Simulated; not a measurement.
# Y5Ti (F-43m): density of states with PBE

Aim: the density of states of Y5Ti with PBE.

All numbers are computed with an electronic-structure code; they aren't measurements. Logs are shortened: lines on timing, memory, paths and dates and some standing lists are left out, and cuts for length are marked.

## (1) The cell of the first run

The structure is cubic, space group F-43m (No. 216). The conventional cell has a = 7.935 Å, b = 7.935 Å, c = 7.935 Å, α = 90.00°, β = 90.00°, γ = 90.00°. Y (site symmetry -43m) has 12 Y at 3.29 Å and 4 Ti at 3.44 Å as nearest neighbours. Around Y (site symmetry 3m) lie 6 Y at 2.78 to 2.83 Å. Ti (site symmetry -43m) has 16 Y at 3.29 to 3.44 Å as nearest neighbours.

The cell was built by a generator and needn't be a form met in nature.

## (2) Density of states, PBE (as made, not relaxed: species swapped into the TbCu5 type (F-43m, No. 216))

The input, run.py:

```python
import json

import ase.io
import numpy as np
import spglib

import dft as az

atoms = ase.io.read("Y5Ti.cif")
cell, frac, numbers = spglib.find_primitive((atoms.cell[:], atoms.get_scaled_positions(), atoms.numbers), symprec=1e-5)
atoms = ase.Atoms(numbers, cell=cell, scaled_positions=frac, pbc=True)

calculation = (
    az.Crystal.from_ase(atoms)
    .calculation()
    .basis(cutoff=299.325248705868)
    .kpoints(4, 4, 4)
    .functional("pbe")
    .pseudopotentials(kind="paw")
    .scf(extra_bands=15)
    .occupations(method="fermi_dirac", width=0.01)
    .density_of_states(energy_step=0.05, projected=False, nscf_kmesh=(6, 6, 6))
    .forces()
    .stress()
    .band_table(publish=True)
)
outcome = calculation.run(threads=2, events_out="events.jsonl")

report = outcome.report
for line in open("events.jsonl"):
    event = json.loads(line)
    if event["event"] == "scf_iter":
        d = event["data"]
        print(f"SCF {d['iter']:3d}  HF = {d['harris_foulkes_ev']:.6f} eV  dr2 = {d['dr2_ev']:.2e} eV")
    elif event["event"] in ("relax_step", "md_step"):
        d = event["data"]
        print(f"{event['event']} {d['step']:3d}  E = {d['lagrangian_ev']:.6f} eV")
np.set_printoptions(precision=5, suppress=True, linewidth=110)
print("converged:", report["converged"], "after", report["n_iterations"], "iterations")
print(f"free energy {report['free_energy_ev']:.6f} eV, Fermi level {report['fermi_energy_ev']:.4f} eV")
for key in ("band_edges_ev", "magnetization_mub", "site_moments_mub", "site_moments_nc_mub", "forces_ev_ang",
                "stress_gpa"):
    if report.get(key) is not None:
        print(key, np.array(report[key]), sep="\n")
```

The input, Y5Ti.cif:

```cif
data_Y5Ti
_cell_length_a 7.93504314
_cell_length_b 7.93504314
_cell_length_c 7.93504314
_cell_angle_alpha 90.00000000
_cell_angle_beta 90.00000000
_cell_angle_gamma 90.00000000
_space_group_name_H-M_alt 'F-43m'
_space_group_name_Hall 'F -4 2 3'
_space_group_IT_number 216
loop_
_space_group_symop_operation_xyz
'x,y,z'
'y,-x,-z'
'-x,-y,z'
'-y,x,-z'
'x,-y,-z'
'y,x,z'
'-x,y,-z'
'-y,-x,z'
'z,x,y'
'-z,y,-x'
'z,-x,-y'
'-z,-y,x'
'-z,x,-y'
'z,y,x'
'-z,-x,y'
'z,-y,-x'
'y,z,x'
'-x,-z,y'
'-y,z,-x'
'x,-z,-y'
'-y,-z,x'
'x,z,y'
'y,-z,-x'
'-x,z,-y'
'x,y+1/2,z+1/2'
'y,-x+1/2,-z+1/2'
'-x,-y+1/2,z+1/2'
'-y,x+1/2,-z+1/2'
'x,-y+1/2,-z+1/2'
'y,x+1/2,z+1/2'
'-x,y+1/2,-z+1/2'
'-y,-x+1/2,z+1/2'
'z,x+1/2,y+1/2'
'-z,y+1/2,-x+1/2'
'z,-x+1/2,-y+1/2'
'-z,-y+1/2,x+1/2'
'-z,x+1/2,-y+1/2'
'z,y+1/2,x+1/2'
'-z,-x+1/2,y+1/2'
'z,-y+1/2,-x+1/2'
'y,z+1/2,x+1/2'
'-x,-z+1/2,y+1/2'
'-y,z+1/2,-x+1/2'
'x,-z+1/2,-y+1/2'
'-y,-z+1/2,x+1/2'
'x,z+1/2,y+1/2'
'y,-z+1/2,-x+1/2'
'-x,z+1/2,-y+1/2'
'x+1/2,y,z+1/2'
'y+1/2,-x,-z+1/2'
'-x+1/2,-y,z+1/2'
'-y+1/2,x,-z+1/2'
'x+1/2,-y,-z+1/2'
'y+1/2,x,z+1/2'
'-x+1/2,y,-z+1/2'
'-y+1/2,-x,z+1/2'
'z+1/2,x,y+1/2'
'-z+1/2,y,-x+1/2'
'z+1/2,-x,-y+1/2'
'-z+1/2,-y,x+1/2'
'-z+1/2,x,-y+1/2'
'z+1/2,y,x+1/2'
'-z+1/2,-x,y+1/2'
'z+1/2,-y,-x+1/2'
'y+1/2,z,x+1/2'
'-x+1/2,-z,y+1/2'
'-y+1/2,z,-x+1/2'
'x+1/2,-z,-y+1/2'
'-y+1/2,-z,x+1/2'
'x+1/2,z,y+1/2'
'y+1/2,-z,-x+1/2'
'-x+1/2,z,-y+1/2'
'x+1/2,y+1/2,z'
'y+1/2,-x+1/2,-z'
'-x+1/2,-y+1/2,z'
'-y+1/2,x+1/2,-z'
'x+1/2,-y+1/2,-z'
'y+1/2,x+1/2,z'
'-x+1/2,y+1/2,-z'
'-y+1/2,-x+1/2,z'
'z+1/2,x+1/2,y'
'-z+1/2,y+1/2,-x'
'z+1/2,-x+1/2,-y'
'-z+1/2,-y+1/2,x'
'-z+1/2,x+1/2,-y'
'z+1/2,y+1/2,x'
'-z+1/2,-x+1/2,y'
'z+1/2,-y+1/2,-x'
'y+1/2,z+1/2,x'
'-x+1/2,-z+1/2,y'
'-y+1/2,z+1/2,-x'
'x+1/2,-z+1/2,-y'
'-y+1/2,-z+1/2,x'
'x+1/2,z+1/2,y'
'y+1/2,-z+1/2,-x'
'-x+1/2,z+1/2,-y'
loop_
_atom_site_label
_atom_site_type_symbol
_atom_site_symmetry_multiplicity
_atom_site_Wyckoff_symbol
_atom_site_fract_x
_atom_site_fract_y
_atom_site_fract_z
_atom_site_occupancy
Y1 Y 4 d 0.2500000000 0.2500000000 0.7500000000 1
Y2 Y 16 e 0.3762277867 0.1237722133 0.1237722133 1
Ti1 Ti 4 a 0.0000000000 0.0000000000 0.0000000000 1
```

Potentials or basis: built-in PAW.

Launch:

```console
python run.py
```

Output:

```text
DeckWarning: basis.ecutwfc = 299.325248705868 eV is below the records' recommended 420 eV, and the density's cutoff is lower with it unless basis.ecutrho_ratio is high enough to keep the records' density cutoff: compare with a run at a higher cutoff
PlacementWarning: RAYON_NUM_THREADS=2 ignored (pool sized by the plan → 2); use plan(threads=…)
SCF   1  HF = -21735.346861 eV  dr2 = 4.74e-02 eV
SCF   2  HF = -21735.341493 eV  dr2 = 1.78e-02 eV
SCF   3  HF = -21735.340083 eV  dr2 = 5.53e-04 eV
SCF   4  HF = -21735.340092 eV  dr2 = 9.19e-06 eV
SCF   5  HF = -21735.340113 eV  dr2 = 5.61e-07 eV
SCF   6  HF = -21735.340113 eV  dr2 = 2.89e-08 eV
converged: True after 6 iterations
free energy -21735.340113 eV, Fermi level 14.7552 eV
magnetization_mub
0.0
forces_ev_ang
[[ 0.       0.       0.     ]
 [-0.51436  0.51436  0.51436]
 [ 0.51436  0.51436 -0.51436]
 [ 0.51436 -0.51436  0.51436]
 [-0.51436 -0.51436 -0.51436]
 [-0.      -0.       0.     ]]
stress_gpa
[[28.4836  0.     -0.    ]
 [-0.     28.4836 -0.    ]
 [-0.     -0.     28.4836]]
```

dos.tsv:

```text
# E-E_F[eV]	g_bin_mean(E)[states/eV]	N(E)
# format = dft-dos/2
# fermi_ev = 14.789263
# fermi_mp_grid = 6 6 6
# fermi_mp_shift = 0 0 0
# nscf_kmesh_grid = 6 6 6
# nscf_kmesh_shift = 0 0 0
# tetrahedron_fermi_ev = 14.792270
# g_bin_mean(E): the states in a bin one row spacing wide, centred on E, divided by that spacing. States that the method places at a single energy (under output.dos.method: tetrahedron, those of a tetrahedron whose four corners have one energy) are counted whole in the row whose bin holds that energy (on the edge of two bins, in the lower row). The sum of g_bin_mean over a run of rows, times the row spacing, is the number of states from half a spacing under the first of them to half a spacing over the last (a plain sum, not the trapezoid rule).
-57.402315	0.000000e0	0.000000e0
-57.352315	0.000000e0	0.000000e0
-57.302315	0.000000e0	0.000000e0
-57.252315	0.000000e0	0.000000e0
-57.202315	0.000000e0	0.000000e0
-57.152315	0.000000e0	0.000000e0
[... 1265 lines left out ...]
6.147685	0.000000e0	9.800000e1
6.197685	0.000000e0	9.800000e1
```

engine_input.yaml:

```text
crystal:
  lattice:
    - [0.0, 3.96752157, 3.96752157]
    - [3.96752157, 0.0, 3.96752157]
    - [3.96752157, 3.96752157, 0.0]
  atoms:
    - { symbol: "Y", position: [0.75, 0.75, 0.75] }
    - { symbol: "Y", position: [0.8713166398999997, 0.3762277867, 0.37622778670000023] }
    - { symbol: "Y", position: [0.3762277866999999, 0.3762277866999999, 0.8713166399] }
    - { symbol: "Y", position: [0.37622778669999996, 0.8713166398999999, 0.37622778669999996] }
    - { symbol: "Y", position: [0.37622778669999996, 0.3762277867000003, 0.37622778669999996] }
    - { symbol: Ti, position: [0.0, 0.0, 0.0] }
basis:
  ecutwfc: 299.325248705868
kpoints:
  mp_grid:
    grid: [4, 4, 4]
hamiltonian:
  xc: pbe
  pseudopotentials:
    kind: paw
scf:
  n_extra_bands: 15
  occupations:
    method: fermi_dirac
    width: 0.01
output:
  dos:
    de: 0.05
    projected: false
    nscf_kmesh:
      grid: [6, 6, 6]
  forces: true
  stress: true
  eigenvalues: true
```

It took 3.5 s on 2 threads of Arm Neoverse V2, shared host; peak memory 0.47 GiB.

The run converged, but some of its settings lie outside the range that counts as converged (typed here: basis.ecutwfc = 22.0 Ry), so its numbers aren't taken as properties of the crystal.

Results:

| Quantity | Value |
| --- | --- |
| Free energy | -21735.3401 eV |
| Pressure | 28.5 GPa |
| Largest force | 0.891 eV/Å |
| Band gap on the k mesh | none (metal or under the smearing width) |
| Density of states at the Fermi level | 15.99 states/eV per cell |

Caveat: the pressure on the cell as given is tens of GPa; the pressure holds a Pulay correction of +1.9 GPa for the finite cutoff; the cutoff lies under the one recommended for these potentials.
